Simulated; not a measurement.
**CH2FOSi radical: geometry optimisation**

Aim: relax CH2FOSi radical at this level.

Method: UKS B3LYP-D4/def2-TZVP; program: unnamed code.

### Step 1. The system as given

6 atoms, charge 0, spin multiplicity 2.

Atoms are counted from 1 here; the program's logs count them from 0.

Bond lengths: C1–Si2 1.710 Å, C1–H5 1.098 Å, Si2–O3 1.658 Å, Si2–F4 1.625 Å, O3–H6 0.974 Å. Angles: Si2–C1–H5 141.2°, C1–Si2–O3 127.1°, C1–Si2–F4 124.0°, O3–Si2–F4 103.1°, Si2–O3–H6 114.3°.

As a file:

```xyz
6
CH2FOSi
C    -0.52346    1.01272   -0.90044
Si   -0.19797   -0.40235    0.00339
O     1.08624   -0.66716    1.01849
F    -0.60264   -1.90155   -0.47653
H    -1.26856    1.81294   -0.99904
H     1.50640    0.14540    1.35411
```

### Step 2. Relaxation

File input.yaml:

```yaml
crystal:
  periodic: [false, false, false]
  atoms:
    - { symbol: C, position_ang: [-0.523462, 1.012724, -0.900436] }
    - { symbol: Si, position_ang: [-0.197972, -0.402354, 0.003386] }
    - { symbol: O, position_ang: [1.086236, -0.667162, 1.018492] }
    - { symbol: F, position_ang: [-0.602642, -1.901553, -0.476531] }
    - { symbol: H, position_ang: [-1.268565, 1.812941, -0.999036] }
    - { symbol: H, position_ang: [1.506405, 0.145402, 1.354115] }
magnetization:
  spin_polarized: true
  initial_magnetization: 1
basis:
  gaussian: { orbitals: def2-TZVP }
hamiltonian:
  xc: { name: B3LYP }
  dispersion: d4
output:
  forces: true
relax:
  f_tol: 0.003
  max_steps: 120
```

The run is started by

```bash
$ dft run input.yaml --threads 1 --pin off --max-ram 2560MiB --backend cpu --events-out ev --progress --plain --runs-dir out
```

Standard output:

```text
Warning: RAYON_NUM_THREADS=1 ignored (pool sized by the plan → 1); use --threads N
The last accepted step is kept in <dir> (removed where the run ends without a failure and the disk answers)
Engine: dft, x86_64-unknown-linux-gnu
Functional definition: B3LYP
  parameter a0 = 0.2
  parameter ax = 0.72
  parameter ac = 0.81
  exchange = (1 - a0 - ax)*slater_x + ax*b88_x + a0*exact_x
  correlation = (1 - ac)*vwn_rpa_c + ac*lyp_c
836 factors; their error is unknown
mean field evaluation 1: about -13703.2686 eV, gradient 5.2e1 eV
mean field evaluation 2: about -13684.3627 eV, gradient 8.0e1 eV
mean field evaluation 4: about -13713.3251 eV, gradient 7.6e0 eV
mean field evaluation 8: about -13713.5934 eV, gradient 1.1e-1 eV
mean field evaluation 16: about -13713.6304 eV, gradient 1.9e-3 eV
mean field evaluation 32: about -13712.2966 eV, gradient 6.4e0 eV
mean field -13713.63034997 eV, -503.9666199291 hartree, gradient 4.8e-5 eV, S^2 0.763510; 4 other end points of the search recorded, 0 dependent functions left out
the calculation of the forces begins
reference -13713.63056667 eV, -503.9666278925 hartree; 20, 19 occupied and 122, 123 virtual orbitals, 836 factors
relax step   1: F+E_penalty+E_count = -13713.80150060 eV  Δ(F+E_penalty+E_count) = +0.000e0 eV  max|allowed force component| = 1.198e0 eV/Å  Δτ_max = 0.0000 Å  (64 SCF iters, accepted)
these checks for a lower state are left out or cut short: starts, cluster_reference, orbital_swaps, neighbouring_geometries, increment
836 factors; their error is unknown
mean field -13713.67320428 eV, -503.9681947959 hartree, gradient 2.1e-5 eV, S^2 0.762093; 0 other end points of the search recorded, 0 dependent functions left out
the calculation of the forces begins
reference -13713.67342070 eV, -503.9682027491 hartree; 20, 19 occupied and 122, 123 virtual orbitals, 836 factors
relax step   2: F+E_penalty+E_count = -13713.84512602 eV  Δ(F+E_penalty+E_count) = -4.363e-2 eV  max|allowed force component| = 7.526e-1 eV/Å  Δτ_max = 0.0267 Å  (46 SCF iters, accepted)
these checks for a lower state are left out or cut short: starts, cluster_reference, orbital_swaps, neighbouring_geometries, increment
836 factors; their error is unknown
mean field -13713.69243533 eV, -503.9689015237 hartree, gradient 7.6e-6 eV, S^2 0.760024; 0 other end points of the search recorded, 0 dependent functions left out
the calculation of the forces begins
reference -13713.69265168 eV, -503.9689094744 hartree; 20, 19 occupied and 122, 123 virtual orbitals, 836 factors
relax step   3: F+E_penalty+E_count = -13713.86515467 eV  Δ(F+E_penalty+E_count) = -2.003e-2 eV  max|allowed force component| = 9.721e-2 eV/Å  Δτ_max = 0.0236 Å  (44 SCF iters, accepted)
these checks for a lower state are left out or cut short: starts, cluster_reference, orbital_swaps, neighbouring_geometries, increment
836 factors; their error is unknown
mean field -13713.69362623 eV, -503.9689452887 hartree, gradient 2.4e-5 eV, S^2 0.760100; 0 other end points of the search recorded, 0 dependent functions left out
the calculation of the forces begins
reference -13713.69384238 eV, -503.9689532320 hartree; 20, 19 occupied and 122, 123 virtual orbitals, 836 factors
relax step   4: F+E_penalty+E_count = -13713.86636781 eV  Δ(F+E_penalty+E_count) = -1.213e-3 eV  max|allowed force component| = 6.935e-2 eV/Å  Δτ_max = 0.0056 Å  (43 SCF iters, accepted)
these checks for a lower state are left out or cut short: starts, cluster_reference, orbital_swaps, neighbouring_geometries, increment
836 factors; their error is unknown
mean field evaluation 64: about -13713.6964 eV, gradient 2.5e-5 eV
mean field -13713.69638400 eV, -503.9690466347 hartree, gradient 2.5e-5 eV, S^2 0.759703; 0 other end points of the search recorded, 0 dependent functions left out
the calculation of the forces begins
reference -13713.69659961 eV, -503.9690545584 hartree; 20, 19 occupied and 122, 123 virtual orbitals, 836 factors
relax step   5: F+E_penalty+E_count = -13713.86905266 eV  Δ(F+E_penalty+E_count) = -2.685e-3 eV  max|allowed force component| = 6.506e-2 eV/Å  Δτ_max = 0.0210 Å  (43 SCF iters, accepted)
these checks for a lower state are left out or cut short: starts, cluster_reference, orbital_swaps, neighbouring_geometries, increment
836 factors; their error is unknown
mean field -13713.69750088 eV, -503.9690876792 hartree, gradient 3.5e-5 eV, S^2 0.758283; 0 other end points of the search recorded, 0 dependent functions left out
the calculation of the forces begins
reference -13713.69771640 eV, -503.9690955994 hartree; 20, 19 occupied and 122, 123 virtual orbitals, 836 factors
relax step   6: F+E_penalty+E_count = -13713.87024776 eV  Δ(F+E_penalty+E_count) = -1.195e-3 eV  max|allowed force component| = 1.662e-1 eV/Å  Δτ_max = 0.0392 Å  (44 SCF iters, accepted)
these checks for a lower state are left out or cut short: starts, cluster_reference, orbital_swaps, neighbouring_geometries, increment
836 factors; their error is unknown
mean field -13713.69793836 eV, -503.9691037562 hartree, gradient 1.8e-5 eV, S^2 0.758309; 0 other end points of the search recorded, 0 dependent functions left out
the calculation of the forces begins
reference -13713.69815395 eV, -503.9691116793 hartree; 20, 19 occupied and 122, 123 virtual orbitals, 836 factors
relax step   7: F+E_penalty+E_count = -13713.87056176 eV  Δ(F+E_penalty+E_count) = -3.140e-4 eV  max|allowed force component| = 4.989e-2 eV/Å  Δτ_max = 0.0066 Å  (43 SCF iters, accepted)
these checks for a lower state are left out or cut short: starts, cluster_reference, orbital_swaps, neighbouring_geometries, increment
836 factors; their error is unknown
mean field -13713.69807152 eV, -503.9691086499 hartree, gradient 2.6e-5 eV, S^2 0.758525; 0 other end points of the search recorded, 0 dependent functions left out
the calculation of the forces begins
reference -13713.69828714 eV, -503.9691165739 hartree; 20, 19 occupied and 122, 123 virtual orbitals, 836 factors
relax step   8: F+E_penalty+E_count = -13713.87071742 eV  Δ(F+E_penalty+E_count) = -1.557e-4 eV  max|allowed force component| = 2.754e-2 eV/Å  Δτ_max = 0.0080 Å  (45 SCF iters, accepted)
these checks for a lower state are left out or cut short: starts, cluster_reference, orbital_swaps, neighbouring_geometries, increment
836 factors; their error is unknown
mean field -13713.69809188 eV, -503.9691093981 hartree, gradient 1.7e-5 eV, S^2 0.758465; 0 other end points of the search recorded, 0 dependent functions left out
the calculation of the forces begins
reference -13713.69830747 eV, -503.9691173210 hartree; 20, 19 occupied and 122, 123 virtual orbitals, 836 factors
relax step   9: F+E_penalty+E_count = -13713.87074155 eV  Δ(F+E_penalty+E_count) = -2.414e-5 eV  max|allowed force component| = 3.668e-3 eV/Å  Δτ_max = 0.0018 Å  (36 SCF iters, accepted)
these checks for a lower state are left out or cut short: starts, cluster_reference, orbital_swaps, neighbouring_geometries, increment
836 factors; their error is unknown
mean field evaluation 96: about -13713.6981 eV, gradient 7.8e-6 eV
mean field -13713.69809782 eV, -503.9691096163 hartree, gradient 7.8e-6 eV, S^2 0.758464; 0 other end points of the search recorded, 0 dependent functions left out
the calculation of the forces begins
reference -13713.69831342 eV, -503.9691175395 hartree; 20, 19 occupied and 122, 123 virtual orbitals, 836 factors
relax step  10: F+E_penalty+E_count = -13713.87074286 eV  Δ(F+E_penalty+E_count) = -1.302e-6 eV  max|allowed force component| = 1.780e-3 eV/Å  Δτ_max = 0.0004 Å  (33 SCF iters, accepted)
836 factors; their error is unknown
mean field evaluation 128: about -13713.1757 eV, gradient 4.4e0 eV
mean field -13713.69809782 eV, -503.9691096163 hartree, gradient 7.9e-6 eV, S^2 0.758464; 3 other end points of the search recorded, 0 dependent functions left out
the calculation of the forces begins
reference -13713.69831342 eV, -503.9691175395 hartree; 20, 19 occupied and 122, 123 virtual orbitals, 836 factors
Total energy: -13713.87095846 eV, -503.9754621277 hartree
Atom 0 at    -0.562920     0.990290    -0.851540 Å, force    -0.000291    -0.001780    -0.000935 eV/Å
Atom 1 at    -0.173358    -0.409983    -0.022560 Å, force    -0.000676     0.000410     0.000183 eV/Å
Atom 2 at     1.057557    -0.649533     1.008591 Å, force     0.000883     0.000148    -0.000177 eV/Å
Atom 3 at    -0.589818    -1.872533    -0.463976 Å, force     0.000165     0.000202    -0.000095 eV/Å
Atom 4 at    -1.237197     1.808684    -1.015366 Å, force     0.000169     0.001139     0.000487 eV/Å
Atom 5 at     1.505735     0.133073     1.344841 Å, force    -0.000250    -0.000120     0.000537 eV/Å
Dipole moment:     0.118237     0.253254     0.349215 e Å
```

It took 1.7 min on 1 thread of Intel Xeon Platinum 8259CL at 2.50GHz (Skylake/Cascade Lake), shared host; peak memory 0.31 GiB.

Step by step:

```
step  energy from step 1 (eV)  largest force component (eV/Å)
   1                   0.0000                          1.1975
   2                  -0.0436                          0.7526
   3                  -0.0637                          0.0972
   4                  -0.0649                          0.0693
   5                  -0.0676                          0.0651
   6                  -0.0687                          0.1662
   7                  -0.0691                          0.0499
   8                  -0.0692                          0.0275
   9                  -0.0692                          0.0037
  10                  -0.0692                          0.0018
```

Distances of close pairs at the start and the end, largest changes first:

```
  bond  before (Å)  after (Å)  change (Å)
Si2–F4       1.625      1.583      -0.042
C1–Si2       1.710      1.673      -0.037
Si2–O3       1.658      1.624      -0.035
 C1–H5       1.098      1.073      -0.025
 O3–H6       0.974      0.962      -0.012
```

### Step 3. Results

```
             quantity      value
        energy gained  0.0692 eV
root mean square move    0.040 Å
        dipole moment     2.15 D
```

Bond lengths: C1–Si2 1.673 Å, C1–H5 1.073 Å, Si2–O3 1.624 Å, Si2–F4 1.583 Å, O3–H6 0.962 Å. Angles: Si2–C1–H5 149.3°, C1–Si2–O3 127.9°, C1–Si2–F4 125.0°, O3–Si2–F4 103.9°, Si2–O3–H6 117.1°. No frequencies were computed here.
